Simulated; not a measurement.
**GeHF3 (SMILES [F][GeH]([F])[F]) at SVWN5/aug-cc-pVDZ**

Aim: the vertical electron affinity of GeHF3 at SVWN5/aug-cc-pVDZ, from 2 runs. 

Program for the calculation: unnamed code.

48 further runs of the same task are left out: 48 set aside as unsound or not needed. Runs told in other sessions of the task aren't counted.

## Step 1: Starting point

GeHF3 has 5 atoms, charge 0, and is taken as a singlet. SMILES: `[F][GeH]([F])[F]`. Geometry: relaxed at PBE0-D4/def2-TZVP.

Bond lengths: F1–Ge2 1.707 Å, Ge2–F3 1.707 Å, Ge2–F4 1.707 Å, Ge2–H5 1.516 Å. Angles: F1–Ge2–F3 106.4°, F1–Ge2–F4 106.4°, F3–Ge2–F4 106.4°, F1–Ge2–H5 112.4°, F3–Ge2–H5 112.4°, F4–Ge2–H5 112.4°.

## Step 2: The energy at SVWN5/aug-cc-pVDZ

Input file job.yaml:

```yaml
crystal:
  periodic: [false, false, false]
  atoms:
    - {symbol: F, position_ang: [-0.249800, -0.734100, 1.483000]}
    - {symbol: Ge, position_ang: [0.095600, -0.008700, -0.023300]}
    - {symbol: F, position_ang: [-0.673100, 1.515700, -0.011300]}
    - {symbol: F, position_ang: [-0.708100, -0.944000, -1.204000]}
    - {symbol: H, position_ang: [1.585200, 0.097300, -0.285700]}
basis:
  gaussian: {orbitals: aug-cc-pVDZ}
magnetization: {spin_polarized: false}
hamiltonian: {xc: {name: SVWN5}}
accuracy: high
output: {orbitals: {seedname: orbitals}}
```

The run is started by

```console
$ dft run job.yaml --threads 1 --pin off --max-ram 3480MiB --events-out events.jsonl --progress --plain --runs-dir runs
```

The log of the run:

```text
Warning: RAYON_NUM_THREADS=1 ignored (pool sized by the plan → 1); use --threads N
Functional definition: SVWN5
  name "SVWN5"
  exchange = slater_x
  correlation = vwn5_c
2323 factors; integrals over basis functions are off by at most 4.5e-9 eV
mean field evaluation 1: about -64546.1977 eV, gradient 5.5e1 eV
mean field evaluation 2: about -64524.8843 eV, gradient 1.3e2 eV
mean field evaluation 4: about -64550.8225 eV, gradient 1.9e0 eV
mean field evaluation 8: about -64550.8328 eV, gradient 9.1e-2 eV
mean field evaluation 16: about -64550.8328 eV, gradient 6.4e-7 eV
mean field -64550.83280302 eV, -2372.1993513851 hartree, gradient 5.3e-8 eV, S^2 0.000000; 0 other end points of the search recorded, 0 dependent functions left out
reference -64550.83280970 eV, -2372.1993516305 hartree; 30, 30 occupied and 84, 84 virtual orbitals, 2323 factors
Total energy: -64550.83280970 eV, -2372.1993516305 hartree
```

Wall time 8.1 s (1 thread of Arm Neoverse V1, shared host); peak memory 0.32 GiB.

## Step 3: The doublet anion at the same level

Input file run.yaml:

```yaml
crystal:
  periodic: [false, false, false]
  atoms:
    - symbol: F
      position_ang: [-0.249800, -0.734100, 1.483000]
    - symbol: Ge
      position_ang: [0.095600, -0.008700, -0.023300]
    - symbol: F
      position_ang: [-0.673100, 1.515700, -0.011300]
    - symbol: F
      position_ang: [-0.708100, -0.944000, -1.204000]
    - symbol: H
      position_ang: [1.585200, 0.097300, -0.285700]
basis:
  gaussian: {orbitals: aug-cc-pVDZ}
total_charge: -1
magnetization: {spin_polarized: true, initial_magnetization: 1}
hamiltonian: {xc: {name: SVWN5}}
accuracy: high
output: {orbitals: {seedname: orbitals}}
```

The run is started by

```console
$ dft run run.yaml --threads 1 --pin off --max-ram 3480MiB --events-out events.jsonl --progress --plain --runs-dir runs
```

The log of the run:

```text
Warning: RAYON_NUM_THREADS=1 ignored (pool sized by the plan → 1); use --threads N
[... 4 set-up lines as earlier in the session ...]
2323 factors; integrals over basis functions are off by at most 4.5e-9 eV
mean field evaluation 1: about -64548.4345 eV, gradient 1.9e1 eV
mean field evaluation 2: about -64544.1046 eV, gradient 3.5e1 eV
mean field evaluation 4: about -64550.4913 eV, gradient 2.3e0 eV
mean field evaluation 8: about -64550.5229 eV, gradient 1.1e-1 eV
mean field evaluation 16: about -64550.5231 eV, gradient 1.6e-4 eV
mean field evaluation 32: about -64550.3176 eV, gradient 2.3e0 eV
mean field -64550.52308207 eV, -2372.1879693500 hartree, gradient 1.0e-7 eV, S^2 0.750275; 9 other end points of the search recorded, 0 dependent functions left out
reference -64550.52308533 eV, -2372.1879694699 hartree; 31, 30 occupied and 83, 84 virtual orbitals, 2323 factors
Total energy: -64550.52308533 eV, -2372.1879694699 hartree
```

Run time: 16 s. Hardware: 1 thread of Arm Neoverse V1, shared host; peak memory 0.41 GiB.

## Step 4: Summary of results

Level: SVWN5/aug-cc-pVDZ.

| quantity | value |
| --- | --- |
| singlet GeHF3: total energy | -2372.19935 Eh |
| singlet GeHF3: HOMO energy | -9.83 eV |
| singlet GeHF3: LUMO energy | -2.15 eV |
| singlet GeHF3: HOMO–LUMO gap | 7.68 eV |
| doublet anion: total energy | -2372.18797 Eh |
| doublet anion: HOMO energy (highest over α and β) | 2.21 eV |
| doublet anion: LUMO energy (lowest over α and β) | 2.53 eV |
| doublet anion: ⟨S²⟩ | 0.750 |
| vertical electron affinity (to the doublet anion) | -0.310 eV |

The anion lies 0.31 eV (29.9 kJ/mol) above the neutral: the electron isn't bound at this level, and such a value depends on the basis. The HOMO (doublet anion) lies at positive energy, 2.21 eV, from the functional's self-interaction, a short basis or an electron that isn't bound; only total energies against the neutral tell.
